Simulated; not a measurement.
# IrO: magnetic states, part 2 of 3

Aim, for IrO: relax the cell, then find which magnetic order is lowest, then follow the energy without spin against volume.

DFT PBE, scalar-relativistic, plane waves, PAW.

**4. The relaxation**

The input, input.yaml:

```yaml
crystal:
  lattice:
    - [3.1947035168, 0.0, 0.0]
    - [-1.5973517584, 2.7666944031, 0.0]
    - [0.0, 0.0, 5.4137024561]
  atoms:
    - { symbol: Ir, position: [0.0, 0.0, 0.0] }
    - { symbol: Ir, position: [0.0, 0.0, 0.5] }
    - { symbol: O, position: [0.3333333333, 0.6666666667, 0.25] }
    - { symbol: O, position: [0.6666666667, 0.3333333333, 0.75] }
basis:
  ecutwfc: 420
kpoints:
  mp_grid: { grid: [18, 18, 8] }
hamiltonian:
  xc: pbe
scf:
  occupations: { method: gaussian, width: 0.1 }
output:
  forces: true
  stress: true
  eigenvalues: true
  write_density: true
  write_potential: true
  elf: true
  volumetric_format: npy
relax:
  adjacent_minimum: "off"
  f_tol: 0.01
  max_steps: 80
  cell: { stress_tol: 0.05 }
```

Launch:

```console
dft run input.yaml --threads 1 --pin off --max-ram 2560MiB --backend cpu --events-out ev --progress --plain --runs-dir out
```

The program printed:

```text
Warning: RAYON_NUM_THREADS=1 ignored (pool sized by the plan → 1); use --threads N
[... 9 set-up lines as earlier in the session ...]
Crystal: 4 atoms, lattice volume = 47.850 Å³
Basis set: ecut = 420 eV, 955 PW (Γ), exchange–correlation on 48×48×80 points (8 copies of the dense FFT grid, shifted against one another)
Bands: 28, of which v1, the nominal top of the filled ones, is band 23 counted from 1 (22 counted from 0)
[... 1 set-up line as earlier in the session ...]
Space group: P63/mmc (ITA 194), of the structure as read, at distance tolerance 3.6e-5 Å
k-points: 185 of 2592
[... 8 set-up lines as earlier in the session ...]
SCF iter   1: F=—  HF=-24997.151379 eV  |F-HF|=—  |Δ(HF+E_count)|=         —  Δρ=1.10e-2  dr2=2.35e-2  ethr=1.77e-3  ⟨swp⟩=4.7  Hψ=17798  notcnv=0
preconditioner: auto → Kerker (q_TF=auto, 2.710 Å⁻¹)  [metal: Δε(μ)=0.006 eV  Ē_g=8.313 eV  σ=0.100 eV  W_gap=0.03  n_scr=22 (ndim 8)  ℏωp=29.4 eV  f_vac=0.002  D(μ)=4.15/eV (n_scr^D=42)]
SCF iter   2: F=—  HF=-24997.148907 eV  |F-HF|=—  |Δ(HF+E_count)|=   2.47e-3  Δρ=5.24e-3  dr2=6.09e-3  ethr=5.11e-5  ⟨swp⟩=2.2  Hψ=8277  notcnv=0
SCF iter   3: F=—  HF=-24997.148071 eV  |F-HF|=—  |Δ(HF+E_count)|=   8.36e-4  Δρ=8.24e-4  dr2=3.70e-4  ethr=1.32e-5  ⟨swp⟩=2.1  Hψ=7889  notcnv=0
SCF iter   4: F=—  HF=-24997.148045 eV  |F-HF|=—  |Δ(HF+E_count)|=   2.65e-5  Δρ=2.52e-4  dr2=2.65e-5  ethr=8.05e-7  ⟨swp⟩=2.0  Hψ=7757  notcnv=0
SCF iter   5: F=—  HF=-24997.148039 eV  |F-HF|=—  |Δ(HF+E_count)|=   5.30e-6  Δρ=5.67e-5  dr2=1.43e-6  ethr=5.76e-8  ⟨swp⟩=2.3  Hψ=7272  notcnv=0
SCF iter   6: F=—  HF=-24997.148040 eV  |F-HF|=—  |Δ(HF+E_count)|=   8.08e-7  Δρ=1.84e-5  dr2=1.97e-7  ethr=3.10e-9  ⟨swp⟩=2.3  Hψ=7071  notcnv=0
SCF iter   7: F=-24997.148040 eV  HF=-24997.148040 eV  |F-HF|=3.05e-9  |Δ(HF+E_count)|=   1.29e-7  Δρ=4.00e-6  dr2=6.14e-9  ethr=2.17e-10  ⟨swp⟩=8.8  Hψ=30824  notcnv=0
SCF 1 converged in 7 iterations: F = -24997.148040 eV  dr2 = 6.14e-9
relax step   1: F+E_penalty+E_count = -24997.14804021 eV  Δ(F+E_penalty+E_count) = +0.000e0 eV  max|allowed force component| = 7.401e-17 eV/Å  Δτ_max = 0.0000 Å  P = -0.474 GPa  Ω = 47.850 Å³  (7 SCF iters, dr2 threshold 1.00e-7 eV, accepted)
Crystal: 4 atoms, lattice volume = 47.838 Å³
Basis set: ecut = 420 eV, 953 PW (Γ), exchange–correlation on 48×48×80 points (8 copies of the dense FFT grid, shifted against one another)
[... 2 set-up lines as earlier in the session ...]
iter 1 solved again at ethr=5.97e-6 eV; its pass at ethr=3.10e-3 eV (dr2=2.74e-3 eV) is discarded
SCF iter   1: F=—  HF=-24997.153901 eV  |F-HF|=—  |Δ(HF+E_count)|=         —  Δρ=3.09e-3  dr2=3.07e-3  ethr=5.97e-6  ⟨swp⟩=2.0  Hψ=26728  notcnv=0
preconditioner: auto → Kerker (q_TF=auto, 2.711 Å⁻¹)  [metal: Δε(μ)=0.002 eV  Ē_g=8.336 eV  σ=0.100 eV  W_gap=0.01  n_scr=22 (ndim 8)  ℏωp=29.4 eV  f_vac=0.000  D(μ)=4.28/eV (n_scr^D=42)]
SCF iter   2: F=—  HF=-24997.153314 eV  |F-HF|=—  |Δ(HF+E_count)|=   5.86e-4  Δρ=1.61e-3  dr2=9.91e-4  ethr=5.97e-6  ⟨swp⟩=1.0  Hψ=5180  notcnv=0
SCF iter   3: F=—  HF=-24997.153044 eV  |F-HF|=—  |Δ(HF+E_count)|=   2.70e-4  Δρ=2.80e-4  dr2=3.16e-5  ethr=2.15e-6  ⟨swp⟩=2.2  Hψ=7587  notcnv=0
SCF iter   4: F=—  HF=-24997.153039 eV  |F-HF|=—  |Δ(HF+E_count)|=   5.45e-6  Δρ=5.60e-5  dr2=1.02e-6  ethr=6.87e-8  ⟨swp⟩=2.1  Hψ=8997  notcnv=0
iter 5 did not close the SCF: its close was put off for the readings that it lacked (scf_convergence_deferred on its scf_iter line)
SCF iter   5: F=-24997.153039 eV  HF=-24997.153039 eV  |F-HF|=6.60e-9  |Δ(HF+E_count)|=   3.53e-7  Δρ=1.28e-5  dr2=4.39e-8  ethr=2.21e-9  ⟨swp⟩=2.8  Hψ=8321  notcnv=0
SCF iter   6: F=-24997.153039 eV  HF=-24997.153039 eV  |F-HF|=1.45e-9  |Δ(HF+E_count)|=   1.74e-8  Δρ=2.43e-6  dr2=1.41e-9  ethr=9.54e-11  ⟨swp⟩=5.5  Hψ=29974  notcnv=0
SCF 2 converged in 6 iterations: F = -24997.153039 eV  dr2 = 1.41e-9
relax step   2: F+E_penalty+E_count = -24997.15303907 eV  Δ(F+E_penalty+E_count) = -4.999e-3 eV  max|allowed force component| = 7.401e-17 eV/Å  Δτ_max = 0.0000 Å  P = +0.489 GPa  Ω = 47.838 Å³  energy of the carried Pulay correction = +5.114e-5 eV  (6 SCF iters, dr2 threshold 4.00e-7 eV, accepted)
Crystal: 4 atoms, lattice volume = 48.001 Å³
iter 1 solved again at ethr=2.65e-7 eV; its pass at ethr=3.10e-3 eV (dr2=1.22e-4 eV) is discarded
SCF iter   1: F=—  HF=-24997.153077 eV  |F-HF|=—  |Δ(HF+E_count)|=         —  Δρ=1.01e-3  dr2=2.74e-4  ethr=2.65e-7  ⟨swp⟩=3.0  Hψ=25099  notcnv=0
eigensolver tolerance schedule calibrated: the retry pair's looser diagonalisation under-reported the residual by θ = 0.56 (0.14/decade); ethr = c·dr2/N_el runs at the constant in force after the calibration composes with the one it found (an armed cap, an earlier calibration), c = 5.3e-2
preconditioner: auto → Kerker (q_TF=auto, 2.709 Å⁻¹)  [metal: Δε(μ)=0.005 eV  Ē_g=8.316 eV  σ=0.100 eV  W_gap=0.03  n_scr=22 (ndim 8)  ℏωp=29.4 eV  f_vac=0.000  D(μ)=4.30/eV (n_scr^D=42)]
SCF iter   2: F=—  HF=-24997.153025 eV  |F-HF|=—  |Δ(HF+E_count)|=   5.18e-5  Δρ=5.24e-4  dr2=8.47e-5  ethr=2.65e-7  ⟨swp⟩=1.0  Hψ=5180  notcnv=0
SCF iter   3: F=—  HF=-24997.153004 eV  |F-HF|=—  |Δ(HF+E_count)|=   2.07e-5  Δρ=8.56e-5  dr2=3.17e-6  ethr=9.85e-8  ⟨swp⟩=2.9  Hψ=9443  notcnv=0
iter 4 did not close the SCF: its close was put off for the readings that it lacked (scf_convergence_deferred on its scf_iter line)
SCF iter   4: F=-24997.153004 eV  HF=-24997.153004 eV  |F-HF|=6.41e-8  |Δ(HF+E_count)|=   8.47e-8  Δρ=2.03e-5  dr2=1.27e-7  ethr=3.69e-9  ⟨swp⟩=2.4  Hψ=8529  notcnv=0
iter 5 did not close the SCF: its close was put off for the readings that it lacked (scf_convergence_deferred on its scf_iter line)
SCF iter   5: F=-24997.153004 eV  HF=-24997.153004 eV  |F-HF|=4.19e-9  |Δ(HF+E_count)|=   7.37e-8  Δρ=3.77e-6  dr2=5.16e-9  ethr=1.48e-10  ⟨swp⟩=2.0  Hψ=7840  notcnv=0
SCF iter   6: F=-24997.153004 eV  HF=-24997.153004 eV  |F-HF|=1.82e-10  |Δ(HF+E_count)|=   4.63e-9  Δρ=9.07e-7  dr2=4.07e-10  ethr=6.00e-12  ⟨swp⟩=5.0  Hψ=28377  notcnv=0
SCF 3 converged in 6 iterations: F = -24997.153004 eV  dr2 = 4.07e-10
relax step   3: F+E_penalty+E_count = -24997.15300417 eV  Δ(F+E_penalty+E_count) = +3.490e-5 eV  max|allowed force component| = 1.550e-16 eV/Å  Δτ_max = 0.0000 Å  P = +0.034 GPa  Ω = 48.001 Å³  energy of the carried Pulay correction = -4.701e-4 eV  (6 SCF iters, dr2 threshold 4.00e-7 eV, accepted)
Basis set: ecut = 420 eV, 953 PW (Γ), exchange–correlation on 48×48×72 points (8 copies of the dense FFT grid, shifted against one another)
Initial wavefunctions: pseudopotential atomic-orbital guess (no wavefunctions were taken with the density)
iter 1 solved again at ethr=4.59e-8 eV; its pass at ethr=3.10e-3 eV (dr2=2.11e-5 eV) is discarded
SCF iter   1: F=—  HF=-24997.153736 eV  |F-HF|=—  |Δ(HF+E_count)|=         —  Δρ=1.29e-4  dr2=7.77e-7  ethr=4.59e-8  ⟨swp⟩=3.4  Hψ=32474  notcnv=0
preconditioner: auto → Kerker (q_TF=auto, 2.709 Å⁻¹)  [metal: Δε(μ)=0.004 eV  Ē_g=8.316 eV  σ=0.100 eV  W_gap=0.02  n_scr=22 (ndim 8)  ℏωp=29.4 eV  f_vac=0.000  D(μ)=4.30/eV (n_scr^D=42)]
SCF iter   2: F=—  HF=-24997.153719 eV  |F-HF|=—  |Δ(HF+E_count)|=   1.76e-5  Δρ=6.55e-5  dr2=1.79e-7  ethr=1.69e-9  ⟨swp⟩=2.4  Hψ=7552  notcnv=0
SCF iter   3: F=—  HF=-24997.153723 eV  |F-HF|=—  |Δ(HF+E_count)|=   3.97e-6  Δρ=4.76e-6  dr2=2.08e-9  ethr=3.90e-10  ⟨swp⟩=2.0  Hψ=7556  notcnv=0
SCF iter   4: F=—  HF=-24997.153723 eV  |F-HF|=—  |Δ(HF+E_count)|=   1.08e-8  Δρ=5.46e-7  dr2=6.44e-11  ethr=4.51e-12  ⟨swp⟩=2.0  Hψ=7856  notcnv=0
iter 5 did not close the SCF: its close was put off for the readings that it lacked (scf_convergence_deferred on its scf_iter line)
SCF iter   5: F=-24997.153723 eV  HF=-24997.153723 eV  |F-HF|=0.00e0  |Δ(HF+E_count)|=  8.37e-11  Δρ=1.37e-7  dr2=9.75e-12  ethr=1.00e-12  ⟨swp⟩=1.0  Hψ=5180  notcnv=0
iter 6 did not close the SCF: its close was put off for the readings that it lacked (scf_convergence_deferred on its scf_iter line)
SCF iter   6: F=-24997.153723 eV  HF=-24997.153723 eV  |F-HF|=1.46e-11  |Δ(HF+E_count)|=  7.28e-12  Δρ=4.20e-8  dr2=8.82e-13  ethr=1.00e-12  ⟨swp⟩=1.0  Hψ=5180  notcnv=0
iter 7 did not close the SCF: its close was put off for the readings that it lacked (scf_convergence_deferred on its scf_iter line)
SCF iter   7: F=-24997.153723 eV  HF=-24997.153723 eV  |F-HF|=3.64e-12  |Δ(HF+E_count)|=  7.28e-12  Δρ=9.91e-9  dr2=3.65e-14  ethr=1.00e-12  ⟨swp⟩=1.0  Hψ=5180  notcnv=0
iter 8 did not close the SCF: its close was put off for the readings that it lacked (scf_convergence_deferred on its scf_iter line)
SCF iter   8: F=-24997.153723 eV  HF=-24997.153723 eV  |F-HF|=3.64e-12  |Δ(HF+E_count)|=    0.00e0  Δρ=2.07e-9  dr2=2.35e-15  ethr=1.00e-12  ⟨swp⟩=1.0  Hψ=5180  notcnv=0
SCF iter   9: F=-24997.153723 eV  HF=-24997.153723 eV  |F-HF|=0.00e0  |Δ(HF+E_count)|=  7.28e-12  Δρ=5.45e-10  dr2=1.25e-16  ethr=1.00e-12  ⟨swp⟩=2.0  Hψ=13190  notcnv=0
SCF 4 converged in 9 iterations: F = -24997.153723 eV  dr2 = 1.25e-16
relax step   4: F+E_penalty+E_count = -24997.15372282 eV  Δ(F+E_penalty+E_count) = -7.186e-4 eV  max|allowed force component| = 1.041e-16 eV/Å  Δτ_max = 0.0000 Å  P = +0.062 GPa  Ω = 48.001 Å³  stress off target by 1.04e-1 GPa  SCF on the basis re-selected at this cell (its energy is not comparable with the rows above)  (9 SCF iters)
basis re-selected at this cell: Δ(F+E_penalty+E_count) = -7.186e-4 eV, ΔP = +0.028 GPa vs the last step (what re-selecting the basis moved, of the pressure what is left beyond the Pulay correction that the steps carried, after the strain that the cell walked since its last selection, with what the two solves' SCF thresholds leave and, on support functions, any second-order correction that the steps lacked; it is no measure of the basis error at this ecutwfc). The dense FFT grid was sized anew with the basis: this SCF ran on 24×24×36 points, the steps before it on 24×24×40, so part of this shift can come from that change (see relax.cell in the input reference). This SCF's stress stands 1.04e-1 GPa from its target on what of the cell is left free (relax.cell.stress_tol is 5.00e-2 GPa) and its largest allowed force component is 1.04e-16 eV/Å (relax.f_tol is 1.00e-2 eV/Å): not within both, so this SCF does not close the relaxation
Crystal: 4 atoms, lattice volume = 48.030 Å³
iter 1 solved again at ethr=1.58e-8 eV; its pass at ethr=3.10e-3 eV (dr2=7.26e-6 eV) is discarded
SCF iter   1: F=—  HF=-24997.153686 eV  |F-HF|=—  |Δ(HF+E_count)|=         —  Δρ=2.56e-4  dr2=1.75e-5  ethr=1.58e-8  ⟨swp⟩=3.0  Hψ=25332  notcnv=0
eigensolver tolerance schedule calibrated: the retry pair's looser diagonalisation under-reported the residual by θ = 0.59 (0.11/decade); ethr = c·dr2/N_el runs at the constant in force after the calibration composes with the one it found (an armed cap, an earlier calibration), c = 8.2e-2
preconditioner: auto → Kerker (q_TF=auto, 2.709 Å⁻¹)  [metal: Δε(μ)=0.004 eV  Ē_g=8.312 eV  σ=0.100 eV  W_gap=0.02  n_scr=22 (ndim 8)  ℏωp=29.3 eV  f_vac=0.000  D(μ)=4.31/eV (n_scr^D=42)]
SCF iter   2: F=—  HF=-24997.153656 eV  |F-HF|=—  |Δ(HF+E_count)|=   2.99e-5  Δρ=1.33e-4  dr2=5.47e-6  ethr=1.58e-8  ⟨swp⟩=1.0  Hψ=5180  notcnv=0
SCF iter   3: F=—  HF=-24997.153655 eV  |F-HF|=—  |Δ(HF+E_count)|=   1.37e-6  Δρ=2.17e-5  dr2=1.91e-7  ethr=9.70e-9  ⟨swp⟩=2.4  Hψ=7683  notcnv=0
iter 4 did not close the SCF: its close was put off for the readings that it lacked (scf_convergence_deferred on its scf_iter line)
SCF iter   4: F=-24997.153655 eV  HF=-24997.153655 eV  |F-HF|=2.44e-9  |Δ(HF+E_count)|=   1.22e-8  Δρ=4.73e-6  dr2=7.79e-9  ethr=3.39e-10  ⟨swp⟩=2.4  Hψ=8116  notcnv=0
iter 5 did not close the SCF: its close was put off for the readings that it lacked (scf_convergence_deferred on its scf_iter line)
SCF iter   5: F=-24997.153655 eV  HF=-24997.153655 eV  |F-HF|=1.71e-10  |Δ(HF+E_count)|=   3.38e-9  Δρ=1.09e-6  dr2=3.45e-10  ethr=1.38e-11  ⟨swp⟩=2.2  Hψ=8059  notcnv=0
SCF iter   6: F=-24997.153655 eV  HF=-24997.153655 eV  |F-HF|=1.09e-11  |Δ(HF+E_count)|=  2.07e-10  Δρ=2.55e-7  dr2=2.66e-11  ethr=1.00e-12  ⟨swp⟩=4.2  Hψ=24933  notcnv=0
SCF 5 converged in 6 iterations: F = -24997.153655 eV  dr2 = 2.66e-11
relax step   5: F+E_penalty+E_count = -24997.15365468 eV  Δ(F+E_penalty+E_count) = +6.814e-5 eV  max|allowed force component| = 1.850e-16 eV/Å  Δτ_max = 0.0000 Å  P = +0.010 GPa  Ω = 48.030 Å³  energy of the carried Pulay correction = -9.186e-5 eV  (6 SCF iters, accepted)
iter 1 solved again at ethr=4.20e-8 eV; its pass at ethr=3.10e-3 eV (dr2=1.93e-5 eV) is discarded
SCF iter   1: F=—  HF=-24997.153777 eV  |F-HF|=—  |Δ(HF+E_count)|=         —  Δρ=9.05e-6  dr2=5.71e-9  ethr=4.20e-8  ⟨swp⟩=3.5  Hψ=32689  notcnv=0
SCF iter   2: F=—  HF=-24997.153747 eV  |F-HF|=—  |Δ(HF+E_count)|=   3.01e-5  Δρ=4.26e-6  dr2=1.00e-9  ethr=1.24e-11  ⟨swp⟩=2.9  Hψ=10957  notcnv=0
SCF iter   3: F=—  HF=-24997.153747 eV  |F-HF|=—  |Δ(HF+E_count)|=   3.91e-9  Δρ=8.95e-7  dr2=7.75e-11  ethr=2.18e-12  ⟨swp⟩=2.0  Hψ=7726  notcnv=0
iter 4 did not close the SCF: its close was put off for the readings that it lacked (scf_convergence_deferred on its scf_iter line)
SCF iter   4: F=-24997.153747 eV  HF=-24997.153747 eV  |F-HF|=0.00e0  |Δ(HF+E_count)|=  1.53e-10  Δρ=1.71e-7  dr2=5.81e-12  ethr=1.00e-12  ⟨swp⟩=1.0  Hψ=5180  notcnv=0
iter 5 did not close the SCF: its close was put off for the readings that it lacked (scf_convergence_deferred on its scf_iter line)
SCF iter   5: F=-24997.153747 eV  HF=-24997.153747 eV  |F-HF|=1.82e-11  |Δ(HF+E_count)|=  7.28e-12  Δρ=3.33e-8  dr2=6.27e-13  ethr=1.00e-12  ⟨swp⟩=1.0  Hψ=5180  notcnv=0
iter 6 did not close the SCF: its close was put off for the readings that it lacked (scf_convergence_deferred on its scf_iter line)
SCF iter   6: F=-24997.153747 eV  HF=-24997.153747 eV  |F-HF|=7.28e-12  |Δ(HF+E_count)|=  7.28e-12  Δρ=7.79e-9  dr2=2.39e-14  ethr=1.00e-12  ⟨swp⟩=1.0  Hψ=5180  notcnv=0
iter 7 did not close the SCF: its close was put off for the readings that it lacked (scf_convergence_deferred on its scf_iter line)
SCF iter   7: F=-24997.153747 eV  HF=-24997.153747 eV  |F-HF|=3.64e-12  |Δ(HF+E_count)|=  1.46e-11  Δρ=1.97e-9  dr2=8.22e-16  ethr=1.00e-12  ⟨swp⟩=1.0  Hψ=5180  notcnv=0
SCF iter   8: F=-24997.153747 eV  HF=-24997.153747 eV  |F-HF|=3.64e-12  |Δ(HF+E_count)|=    0.00e0  Δρ=4.68e-10  dr2=6.18e-17  ethr=1.00e-12  ⟨swp⟩=2.0  Hψ=12424  notcnv=0
SCF 6 converged in 8 iterations: F = -24997.153747 eV  dr2 = 6.18e-17
relax step   6: F+E_penalty+E_count = -24997.15374722 eV  Δ(F+E_penalty+E_count) = -9.254e-5 eV  max|allowed force component| = 1.550e-16 eV/Å  Δτ_max = 0.0000 Å  P = +0.010 GPa  Ω = 48.030 Å³  stress off target by 1.29e-2 GPa  SCF on the basis re-selected at this cell (its energy is not comparable with the rows above)  (8 SCF iters)
basis re-selected at this cell: Δ(F+E_penalty+E_count) = -9.254e-5 eV, ΔP = +0.001 GPa vs the last step (what re-selecting the basis moved, of the pressure what is left beyond the Pulay correction that the steps carried, after the strain that the cell walked since its last selection, with what the two solves' SCF thresholds leave and, on support functions, any second-order correction that the steps lacked; it is no measure of the basis error at this ecutwfc). This SCF's stress stands 1.29e-2 GPa from its target on what of the cell is left free (relax.cell.stress_tol is 5.00e-2 GPa) and its largest allowed force component is 1.55e-16 eV/Å (relax.f_tol is 1.00e-2 eV/Å): within both
SCF converged after 8 iterations
Free energy (F): -24997.153747 eV
Harris-Foulkes:  -24997.153747 eV  (|F-HF|=3.64e-12)
Internal energy: -24997.132190 eV  (E = F + TS)
E sigma→0 (E₀):  -24997.142968 eV
Entropy (-TS):   -0.021558 eV (-5.389 meV/atom)
Fermi energy:    17.303464 eV
--- Per-component energies (eV) ---
  E_band       = -340.672905
  E_kinetic    = 1594.091027
  E_local      = -3270.464696  (includes V_loc(G=0)·N_el)
  E_nonlocal   = 245.245417
  E_hartree    = 1203.349187
  E_xc         = -678.636530
  E_vxc        = -781.883723  (∫ρ·V_xc dr)
  E_paw        = -18762.029815  (= ΣΔE_a)
  E_vpaw       = -534.364069  (= ΣTr[D̂ρ^β])
  E_aug_tail   = 0.004765  (compensation charges beyond the density's cutoff)
  E_ewald      = -5328.691546
  E_smearing   = -0.021558  (= −TS)
  E_closure    = 0.000000  (closes the sum)
  Σ components = -24997.153747   (vs F -24997.153747, Δ=0.00e0)
--- Forces (eV/Å), atoms counted from 1 ---
  atom   1  Ir     0.00000000     0.00000000     0.00000000
  atom   2  Ir     0.00000000    -0.00000000     0.00000000
  atom   3  O      0.00000000    -0.00000000     0.00000000
  atom   4  O      0.00000000     0.00000000     0.00000000
  max |Σ_I F_I| component: 9.25e-18 eV/Å
--- Stress (GPa, compression-positive) ---
        0.012929      -0.000000       0.000000
       -0.000000       0.012929       0.000000
        0.000000       0.000000       0.005566
  P = ⅓ Tr σ = 0.0105 GPa (0.105 kbar)
--- Band table (eV; the first three rows and the last of 185) ---
  k-point 0: bands = ["-74.7442", "-74.7155", "-32.1575", "-31.6460", "-31.5245", "-31.5245", "-31.4746", "-31.4746", "-3.3165", "-2.3388", "8.5706", "10.3619", "10.3619", "12.0231", "12.8549", "12.9338", "12.9338", "14.5566", "14.5566", "15.1118", "15.1118", "15.5275", "17.1677", "17.1677", "18.3403", "19.0057", "19.0057", "21.3899"]
  k-point 1: bands = ["-74.7431", "-74.7166", "-32.1386", "-31.6660", "-31.5226", "-31.5226", "-31.4765", "-31.4765", "-3.2818", "-2.3794", "8.6749", "10.4239", "10.4239", "11.9879", "12.7278", "12.7278", "12.7289", "14.6176", "14.6176", "15.2951", "15.2951", "15.8887", "17.1126", "17.1126", "17.9986", "18.9113", "18.9113", "21.0487"]
  k-point 2: bands = ["-74.7400", "-74.7197", "-32.0845", "-31.7228", "-31.5172", "-31.5172", "-31.4820", "-31.4820", "-3.1821", "-2.4929", "8.9785", "10.6071", "10.6071", "11.5102", "12.2751", "12.2751", "12.9983", "14.7946", "14.7946", "15.6024", "15.6024", "16.6886", "17.0550", "17.0550", "17.0957", "18.6394", "18.6394", "20.3332"]
  k-point 184: bands = ["-74.7261", "-74.7261", "-31.8897", "-31.8897", "-31.5674", "-31.5674", "-31.5655", "-31.5655", "-2.4525", "-2.4525", "9.9708", "9.9708", "10.5220", "10.5220", "10.7615", "10.7615", "15.3806", "15.3806", "15.6316", "15.6316", "16.6682", "16.6682", "16.6853", "16.6853", "19.4061", "19.4061", "22.7706", "22.7706"]
--- Relaxed structure (4 steps of the walk, 4 accepted, 2 SCFs on fresh bases) ---
  F+E_penalty+E_count = -24997.15374722 eV   max|allowed force component| = 1.550e-16 eV/Å   (the final SCF, on the basis selected at the relaxed cell)
  cell:  # Å, volume = 48.0300 Å³
    - [3.223046397953979, 0.0, 0.0]
    - [-1.6115231989769896, 2.7912400582040755, 0.0]
    - [0.0, 0.0, 5.338865373345387]
  atoms:
    - { symbol: Ir, position: [1.6900865220842968e-34, 8.882682718271491e-36, -4.4468872273751274e-36] }
    - { symbol: Ir, position: [1.5178886820404291e-34, -2.084711250206533e-35, 0.49999999999999994] }
    - { symbol: O, position: [0.3333333333333333, 0.6666666666666666, 0.24999999999999997] }
    - { symbol: O, position: [0.6666666666666666, 0.3333333333333333, 0.7499999999999998] }
```

Wall time 1.8 min (1 thread of Intel Xeon at 2.50GHz (Skylake/Cascade Lake), shared host); peak memory 0.5 GiB.

Step by step:

```csv
step,E - E(step 1) (eV/cell),largest force component (eV/Å),pressure (GPa),volume (Å³)
1,0.0000,0.0000,-0.47,47.85
2,-0.0050,0.0000,0.49,47.84
3,-0.0050,0.0000,0.03,48.00
4,-0.0057,0.0000,0.06,48.00
5,-0.0056,0.0000,0.01,48.03
6,-0.0057,0.0000,0.01,48.03
```

Step 1 is the start. Steps 4, 6 each repeat the geometry before them on a plane-wave basis chosen anew, so the energy can jump there without any move.

|  | before | after | change |
| --- | --- | --- | --- |
| a (Å) | 3.195 | 3.223 | +0.9 % |
| b (Å) | 3.195 | 3.223 | +0.9 % |
| c (Å) | 5.414 | 5.339 | -1.4 % |
| volume (Å³/atom) | 11.96 | 12.01 | +0.4 % |
| shortest distance (Å) | 2.288 | 2.290 | +0.1 % |
| space group (0.01 Å) | P6_3/mmc | P6_3/mmc | same |

The run keeps the 24 symmetry operations of the start, so it could not have lowered the symmetry.

Density in a lattice plane of the grid's cell (edges 3.22 and 5.34 Å, at 0.000 of the third edge), which holds Ir.

Ten even steps from ' ' (0.18 e/Å³) to '@' (8.96 e/Å³):
```
@@%%**--              --**%%
**++--..              ..--++
::....                  ....
                            
                            
                            
::....                  ....
**++--..              ..--++
@@%%**--              --**%%
@@@@##--..          ..--##@@
@@%%**--              --**%%
**++--..              ..--++
::....                  ....
                            
                            
                            
::....                  ....
**++--..              ..--++
@@%%**--              --**%%
@@@@##--..          ..--##@@
```
Columns run along the first of these edges and rows up along the second, over one cell in 14 and 20 even steps from the bottom left corner. Atoms in the plane (fractional): Ir at (0.00, 1.00), Ir at (0.00, 0.50).

ELF in the same plane.

Ten even steps from ' ' (0.12) to '@' (0.67):
```
##%%@@%%==..      ..==%%@@%%
@@@@%%++::          ::++%%@@
##**==::    ......    ::==**
==--::..  ..--==--..  ..::--
==--::..  ::==++==::  ..::--
----::..  ..--==--..  ..::--
##**==::..  ......  ..::==**
@@@@%%++::          ::++%%@@
##%%@@%%==..      ..==%%@@%%
--**@@%%++::      ::++%%@@**
##%%@@%%==..      ..==%%@@%%
@@@@%%++::          ::++%%@@
##**==::..  ......  ..::==**
----::..  ..--==--..  ..::--
==--::..  ::==++==::  ..::--
==--::..  ..--==--..  ..::--
##**==::    ......    ::==**
@@@@%%++::          ::++%%@@
##%%@@%%==..      ..==%%@@%%
::**@@%%++::      ::++%%@@**
```
Columns run along the first of these edges and rows up along the second, over one cell in 14 and 20 even steps from the bottom left corner. Atoms in the plane (fractional): Ir at (0.00, 1.00), Ir at (0.00, 0.50).

Both are smooth fields of the valence electrons: close to the nuclei they are not physical.

Maxima of ELF outside the ion cores: 0.82 in the shell around O, 0.6 Å from O.

[end of part 2 of 3]
